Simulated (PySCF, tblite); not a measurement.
# C₅H₇BBrF: geometry, infrared bands and NMR shifts

What infrared bands and NMR shifts should C₅H₇BBrF (`C/C(BBr)=C/C=C\F`) show?

Computed with tblite 0.8.0 and PySCF 2.14.0, with density-fitted response routines of our own, on a single molecule in the gas phase. Atoms count from 0, in the outputs and in this text.

### Step 1. Starting geometry

15 atoms, charge 0, multiplicity 1; geometry from: force field or distance geometry start.

Bonds of the start (Å): C0–C1 1.52, C1–B2 1.58, B2–Br3 2.00, C1–C4 1.35, C4–C5 1.49, C5–C6 1.33, C6–F7 1.37, C0–H8 1.11, C0–H9 1.10, C0–H10 1.11, B2–H11 1.19, C4–H12 1.09, C5–H13 1.08, C6–H14 1.08.

### Step 2. Relaxing the molecule with GFN2-xTB

Job settings and geometry (Å):

```
{"job": {"kind": "relax", "xc": "GFN2-xTB", "basis": "xTB"}, "charge": 0, "multiplicity": 1}
C      2.099200     0.397900     0.480600
C      0.785800    -0.026900    -0.155000
B      0.889700    -0.805200    -1.525500
Br     2.646200    -1.173300    -2.409500
C     -0.371700     0.247200     0.491100
C     -1.724400    -0.113500    -0.014600
C     -2.820700     0.203700     0.665500
F     -2.756300     0.871200     1.854700
H      2.633300     1.084100    -0.205100
H      2.722100    -0.489600     0.681800
H      1.939000     0.930600     1.444200
H     -0.078900    -1.185900    -2.100900
H     -0.329000     0.782300     1.437300
H     -1.844700    -0.643800    -0.945700
H     -3.794100    -0.070800     0.279400
```

Command:

```console
$ OMP_NUM_THREADS=1 python probes_run.py task.json out
```

This one command runs all jobs of the session in turn.

Standard output:

```text
step      E/eV     max force
  0    -661.22187    1.803
  1    -661.35649    1.469
  2    -661.46557    0.894
  3    -661.50329    0.422
  4    -661.51264    0.263
  5    -661.51755    0.245
  6    -661.52143    0.161
  7    -661.52367    0.117
  8    -661.52464    0.079
  9    -661.52541    0.086
 10    -661.52619    0.078
 11    -661.52670    0.063
 12    -661.52693    0.036
 13    -661.52704    0.031
 14    -661.52717    0.037
 15    -661.52733    0.056
 16    -661.52750    0.054
 17    -661.52762    0.032
 18    -661.52771    0.027
 19    -661.52778    0.031
 20    -661.52786    0.029
 21    -661.52795    0.028
 22    -661.52805    0.021
 23    -661.52815    0.023
 24    -661.52825    0.025
 25    -661.52835    0.030
 26    -661.52844    0.031
 27    -661.52849    0.025
 28    -661.52852    0.017
 29    -661.52855    0.012
 30    -661.52857    0.011
 31    -661.52858    0.009
```

Along the way:

```
step  energy from step 0 (eV)  largest force (eV/Å)
   0                   0.0000                1.8028
   1                  -0.1346                1.4686
   2                  -0.2437                0.8939
   3                  -0.2814                0.4223
   4                  -0.2908                0.2626
   5                  -0.2957                0.2449
   6                  -0.2996                0.1609
   7                  -0.3018                0.1171
   8                  -0.3028                0.0791
   9                  -0.3035                0.0864
  10                  -0.3043                0.0781
  11                  -0.3048                0.0634
  12                  -0.3051                0.0361
  13                  -0.3052                0.0309
  14                  -0.3053                0.0371
  15                  -0.3055                0.0561
  16                  -0.3056                0.0537
  17                  -0.3057                0.0318
  18                  -0.3058                0.0266
  19                  -0.3059                0.0314
  20                  -0.3060                0.0292
  21                  -0.3061                0.0276
  22                  -0.3062                0.0207
  23                  -0.3063                0.0230
  24                  -0.3064                0.0254
  25                  -0.3065                0.0304
  26                  -0.3066                0.0312
  27                  -0.3066                0.0246
  28                  -0.3066                0.0166
  29                  -0.3067                0.0121
  30                  -0.3067                0.0109
  31                  -0.3067                0.0091
```

Distances of close pairs at the start and the end, largest changes first:

```
  bond  before (Å)  after (Å)  change (Å)
B2–Br3       2.001      1.872      -0.128
 C4–C5       1.489      1.436      -0.053
 C1–B2       1.579      1.543      -0.036
 C6–F7       1.365      1.340      -0.026
C0–H10       1.113      1.088      -0.025
B2–H11       1.189      1.171      -0.018
 C0–H8       1.107      1.090      -0.017
 C0–C1       1.520      1.506      -0.014
```

The end geometry stands in the next job.

### Step 3. Harmonic vibrations with GFN2-xTB

Job settings and geometry (Å):

```
{"job": {"kind": "ir", "xc": "GFN2-xTB", "basis": "xTB"}, "charge": 0, "multiplicity": 1}
C      2.077088     0.394204     0.475516
C      0.802492    -0.055791    -0.187914
B      0.901037    -0.803248    -1.534636
Br     2.576777    -1.122900    -2.306232
C     -0.367364     0.224221     0.440203
C     -1.690466    -0.107439    -0.008591
C     -2.795321     0.206331     0.670536
F     -2.760784     0.862776     1.837795
H      2.630633     1.065036    -0.182149
H      2.722989    -0.461101     0.676229
H      1.881767     0.909633     1.413115
H     -0.025632    -1.199262    -2.131733
H     -0.335915     0.755766     1.385873
H     -1.815576    -0.636166    -0.938691
H     -3.806140    -0.024070     0.368766
```

Standard output:

```text
mode    cm-1     km/mol
  1      32.1      6.62
  2      84.2      0.03
  3     111.6      4.83
  4     145.4      3.16
  5     174.3      1.98
  6     184.3      1.89
  7     188.3      1.48
  8     371.4      0.29
  9     411.6      1.41
 10     447.5      2.98
 11     468.6      0.87
 12     663.5     12.55
 13     679.7    100.56
 14     712.0      8.83
 15     777.9     19.48
 16     859.0      1.01
 17     865.7     63.70
 18     909.8     12.29
 19    1010.6     17.85
 20    1025.1      3.30
 21    1043.7    204.77
 22    1102.7    173.85
 23    1150.3      6.95
 24    1184.5     94.50
 25    1236.0     18.02
 26    1299.8      0.59
 27    1356.4    107.72
 28    1407.5      8.95
 29    1478.6     13.57
 30    1484.5     13.44
 31    1585.3     97.08
 32    1642.5    163.41
 33    2638.7     66.25
 34    2995.2     14.86
 35    3011.6     32.17
 36    3031.7      2.64
 37    3036.9     37.83
 38    3086.4      8.02
 39    3124.9     20.72
```

The strongest bands and the atoms that carry them (share of the mass-weighted mode):

```
cm⁻¹  km/mol                                  atoms
 680   100.6             H11 49 %, B2 35 %, C1 10 %
1044   204.8    H10 18 %, C6 17 %, F7 15 %, C0 11 %
1103   173.8                      H11 67 %, B2 19 %
1184    94.5  H14 30 %, H12 16 %, C1 16 %, H13 11 %
1356   107.7                      H12 40 %, C1 21 %
1585    97.1                       C4 47 %, C1 43 %
1642   163.4                       C5 48 %, C6 47 %
2639    66.2                               H11 92 %
```

### Step 4. Nuclear shieldings: PBE0/pcSseg-1

The job, as its differences from that of step 3:

```diff
@@ -1,2 +1,2 @@
-{"job": {"kind": "ir", "xc": "GFN2-xTB", "basis": "xTB"}, "charge": 0, "multiplicity": 1}
+{"job": {"kind": "nmr", "xc": "PBE0", "basis": "pcSseg-1"}, "charge": 0, "multiplicity": 1}
 C      2.077088     0.394204     0.475516
```

Method: GIAO PBE0/pcSseg-1 NMR shielding, non-relativistic, gas phase.

Standard output:

```text
coarse grid: 61016 points
cycle   1  E = -2892.5445726764  dE = -1.813e-01  |g| = 8.527e-01  |ddm| = 3.683e+00
cycle   2  E = -2892.4788538197  dE =  6.572e-02  |g| = 8.314e-01  |ddm| = 1.046e+00
cycle   3  E = -2892.5880098048  dE = -1.092e-01  |g| = 3.021e-01  |ddm| = 8.672e-01
cycle   4  E = -2892.6104397845  dE = -2.243e-02  |g| = 8.911e-02  |ddm| = 3.359e-01
cycle   5  E = -2892.6123017434  dE = -1.862e-03  |g| = 2.593e-02  |ddm| = 1.053e-01
cycle   6  E = -2892.6124258874  dE = -1.241e-04  |g| = 6.014e-03  |ddm| = 2.485e-02
cycle   7  E = -2892.6124332780  dE = -7.391e-06  |g| = 1.957e-03  |ddm| = 5.801e-03
final grid: 129536 points
cycle   8  E = -2892.6124549648  dE =  1.345e-06  |g| = 3.061e-03  |ddm| = 4.860e-03
cycle   9  E = -2892.6124503363  dE =  4.628e-06  |g| = 5.273e-03  |ddm| = 7.314e-03
cycle  10  E = -2892.6124572748  dE = -6.938e-06  |g| = 2.945e-04  |ddm| = 4.750e-03
cycle  11  E = -2892.6124572970  dE = -2.225e-08  |g| = 2.363e-05  |ddm| = 2.629e-04
cycle  12  E = -2892.6124572971  dE = -8.367e-11  |g| = 1.322e-05  |ddm| = 3.558e-05
converged SCF energy = -2892.6124572971

GIAO shielding tensors (ppm)
atom      isotropic    diamagn.    paramagn.     s11        s22        s33       span
  0 C      157.499     247.046     -89.547    140.288    154.143    178.066     37.778
  1 C       37.331     257.586    -220.255    -66.840      5.692    173.140    239.980
  2 B       36.075     190.925    -154.850     -5.508      4.615    109.117    114.625
  3 Br    2112.727    3124.498   -1011.771   1426.122   2002.223   2909.836   1483.714
  4 C       34.952     254.080    -219.128    -73.842     31.343    147.356    221.198
  5 C       69.954     257.328    -187.374    -36.392     89.324    156.930    193.322
  6 C       23.823     244.626    -220.803    -61.769     54.574     78.664    140.433
  7 F      282.697     475.593    -192.896    162.713    252.095    433.282    270.570
  8 H       29.119      29.153      -0.034     24.355     29.904     33.100      8.745
  9 H       29.134      29.141      -0.007     24.403     29.851     33.148      8.745
 10 H       29.948      30.513      -0.565     25.580     29.311     34.955      9.375
 11 H       24.192      30.019      -5.827     20.406     21.967     30.203      9.797
 12 H       23.768      33.516      -9.748     20.273     20.803     30.227      9.954
 13 H       24.997      32.690      -7.693     22.517     23.606     28.869      6.352
 14 H       24.747      27.284      -2.537     21.683     25.540     27.018      5.335
```

Run time: 70 s. Hardware: 1 thread of Arm Neoverse N1, shared host; peak memory 0.85 GiB.

Shifts follow as δ = σ(reference) − σ, with reference shieldings (ppm) from runs at the same level and on the same kind of geometry: 1H TMS 31.72, 13C TMS 186.9, 19F CFCl3 170.9, 11B BF3·OEt2 100.1, 79Br HBr 2622. The references are single molecules in the gas phase, so shifts against H2O, NH3, PH3, H3PO4 or CFCl3 are not on the usual liquid scales and can be off by tens of ppm. Atoms listed in one row are averaged.

```
      atoms                           environment  σ (ppm)  δ (ppm)  δ scaled to CDCl3
         C6                             alkene CH     23.8    163.1              157.3
         C4                             alkene CH     35.0    152.0              146.4
         C1       fully substituted alkene carbon     37.3    149.6              144.1
         C5                             alkene CH     70.0    117.0              112.2
         C0                 allylic methyl carbon    157.5     29.4               26.8
        H12              hydrogen on an alkene CH    23.77     7.95               7.60
        H11   hydrogen on a boron bonded to C, Br    24.19     7.53                  –
        H14              hydrogen on an alkene CH    24.75     6.97               6.68
        H13              hydrogen on an alkene CH    25.00     6.72               6.44
H8, H9, H10  hydrogen on an allylic methyl carbon    29.40     2.32               2.29
         B2              boron bonded to C, Br, H     36.1     64.0                  –
        Br3                   bromine bonded to B     2113      509                  –
         F7                      vinylic fluorine    282.7   -111.8                  –
```

The scaled column applies a straight-line fit of computed shieldings to shifts measured in CDCl3, with any fitted terms for Cl, Br or S neighbours, and one for carbons that bear F (root-mean-square error 0.16 ppm for H, 1.9 ppm for C).

Charges from the same density, by scheme (e):

```
atoms  Mulliken    IAO  Hirshfeld  ESP fit
   C0     -0.18  -0.41      -0.13    -0.67
   C1     -0.47  -0.12      -0.07     0.22
   B2      0.43  -0.03       0.10     0.03
  Br3     -0.24   0.01      -0.02    -0.09
   C4     -0.02  -0.08      -0.02    -0.06
   C5     -0.28  -0.21      -0.07    -0.41
   C6      0.29   0.16       0.06     0.13
   F7     -0.27  -0.26      -0.07    -0.14
```

Mayer bond orders: C0–C1 1.07, C1–B2 1.03, B2–Br3 1.10, C1–C4 1.71, C4–C5 1.13, C5–C6 1.77, C6–F7 0.98.

### Step 5. Summary of results

| quantity | value |
| --- | --- |
| strongest single infrared mode (GFN2-xTB) | 1044 cm⁻¹, 205 km/mol |
| zero-point energy (GFN2-xTB) | 67.2 kcal/mol |
| 13C shifts against TMS (PBE0/pcSseg-1) | 163.1, 152.0, 149.6, 117.0, 29.4 ppm |
| 1H shifts against TMS (PBE0/pcSseg-1, means over atoms taken as alike) | 7.95, 7.53, 6.97, 6.72, 2.32 ppm |
| 11B shifts against BF3·OEt2 (PBE0/pcSseg-1) | 64.0 ppm |
| 79Br shifts against HBr (PBE0/pcSseg-1) | 509 ppm |
| 19F shifts against CFCl3 (PBE0/pcSseg-1) | -111.8 ppm |

Over 31 steps the energy fell by 0.307 eV; of the close pairs, B2–Br3 changed most, 2.001 to 1.872 Å. All 39 modes are real, so the xTB geometry is a minimum. The strongest single mode, at 1044 cm⁻¹, is spread over several atoms, H10, C6, F7, C0 among them. GFN2-xTB is a fitted tight-binding method: band positions and strengths are rough. Its intensities can rank the bands wrongly. At PBE0/pcSseg-1: The widest tensor belongs to Br3: span 1484 ppm, with a paramagnetic part of -1012 ppm. Spin-orbit coupling is left out, which matters for shieldings and couplings at and beside the heavy atoms.
